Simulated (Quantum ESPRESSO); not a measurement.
# TiSe under changes of volume

One of the cells (17.058 Å³/atom); the others are scaled copies at fixed shape and fractional positions:

```xyz
4
Lattice="3.5590 0.0000 0.0000 -1.7795 3.0822 0.0000 0.0000 0.0000 6.2200" Properties=species:S:1:pos:R:3 pbc="T T T"
Se    1.7795    1.0274    4.6650
Se    0.0000    2.0548    1.5550
Ti    0.0000    0.0000    3.1100
Ti    0.0000    0.0000    0.0000
```

```yaml
Program: Quantum ESPRESSO 7.5
Functional: LDA
Potentials_or_basis: GBRV 1.5 LDA
Cutoff: 612 eV
Density_cutoff: 4898 eV
k_mesh: 9 × 9 × 5
Occupations: fermi-dirac, width 0.05 eV
Spin: no spin polarisation
```

| volume (Å³/atom) | energy over the lowest point (meV/atom) | pressure (GPa) |
| --- | --- | --- |
| 16.034 | 5.85 | 4.3 |
| 16.375 | 0.00 | 1.3 |
| 16.716 | 0.30 | -1.4 |
| 17.058 | 6.12 | -3.9 |
| 17.399 | ? | ? |
| 17.740 | 31.96 | -8.0 |
| 18.081 | 51.00 | -9.7 |

Problem. What does the run at 17.399 Å³/atom give?

Solution. Energy over the lowest point 16.84 meV/atom; pressure -6.1 GPa.

Worked out: A Birch-Murnaghan fit of order 3 (a polynomial in V^(-2/3)) to the other rows has its minimum at 16.53 Å³/atom with B0 = V·E''(V) = 133 GPa and B' = 4.4 at fixed shape and positions, which overstates the stiffness. It gives 16.84 meV/atom at 17.399 Å³/atom, against the run's 16.84, and -dE/dV = -6.1 GPa, against -6.1.

Energies are extrapolated to zero smearing.

Run times: 7 timed runs behind this (LDA single point; inputs of 4 atoms) took 24 to 29 s of wall time each (median 27 s), on 2 MPI ranks of Arm Neoverse V2. Launch command: `OMP_NUM_THREADS=1 mpirun -n 2 pw.x -nk 2 -in pw.in > pw.out`. The hosts were shared, so the times are rough.
